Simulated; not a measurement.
# Nb2N: the cost of one run

Method: DFT PBE+D3(BJ), scalar-relativistic, plane waves, PAW.

1 further run of the same task is left out (set aside as unsound or not needed).

## Step 1: The system as given

The structure is trigonal, space group P-3m1 (No. 164). The conventional cell has a = 3.104 Å, b = 3.104 Å, c = 30.000 Å, α = 90.00°, β = 90.00°, γ = 120.00°. Nb (site symmetry 3m) has 3 N at 2.19 Å as nearest neighbours. N (site symmetry -3m) has 6 Nb at 2.19 Å as nearest neighbours.

As a file:

```xyz
3
Lattice="3.1041 0.0000 0.0000 -1.5521 2.6882 0.0000 0.0000 0.0000 30.0000" Properties=species:S:1:pos:R:3 pbc="T T T"
Nb    0.0000    1.7922   16.2517
Nb    1.5521    0.8961   13.7483
N     0.0000    0.0000   15.0000
```

## Step 2: A first look at the start

The sheet is isolated along c: the input cuts the Coulomb interaction between periodic copies.

Input file input.yaml:

```yaml
crystal:
  lattice:
    - [3.10412, 0.0, 0.0]
    - [-1.55206, 2.6882467764, 0.0]
    - [0.0, 0.0, 30.0]
  atoms:
    - { symbol: Nb, position: [0.3333333333, 0.6666666667, 0.5417231929] }
    - { symbol: Nb, position: [0.6666666667, 0.3333333333, 0.4582768071] }
    - { symbol: "N", position: [0.0, 0.0, 0.5] }
  periodic: [true, true, false]
basis:
  ecutwfc: 420
kpoints:
  mp_grid: { grid: [6, 6, 1] }
hamiltonian:
  xc: pbe
  dispersion: d3bj
scf:
  occupations: { method: gaussian, width: 0.1 }
output:
  forces: true
  stress: true
  eigenvalues: true
```

On the command line:

```
> dft run input.yaml --threads 1 --pin off --max-ram 2560MiB --backend cpu --events-out ev --progress --plain --runs-dir out
```

**Question.** How long does this run take on 1 thread of Intel Xeon Platinum 8259CL at 2.50GHz (Skylake/Cascade Lake), shared host, and how much memory does it need?

About 3.4 s, with a peak of 0.49 GiB.
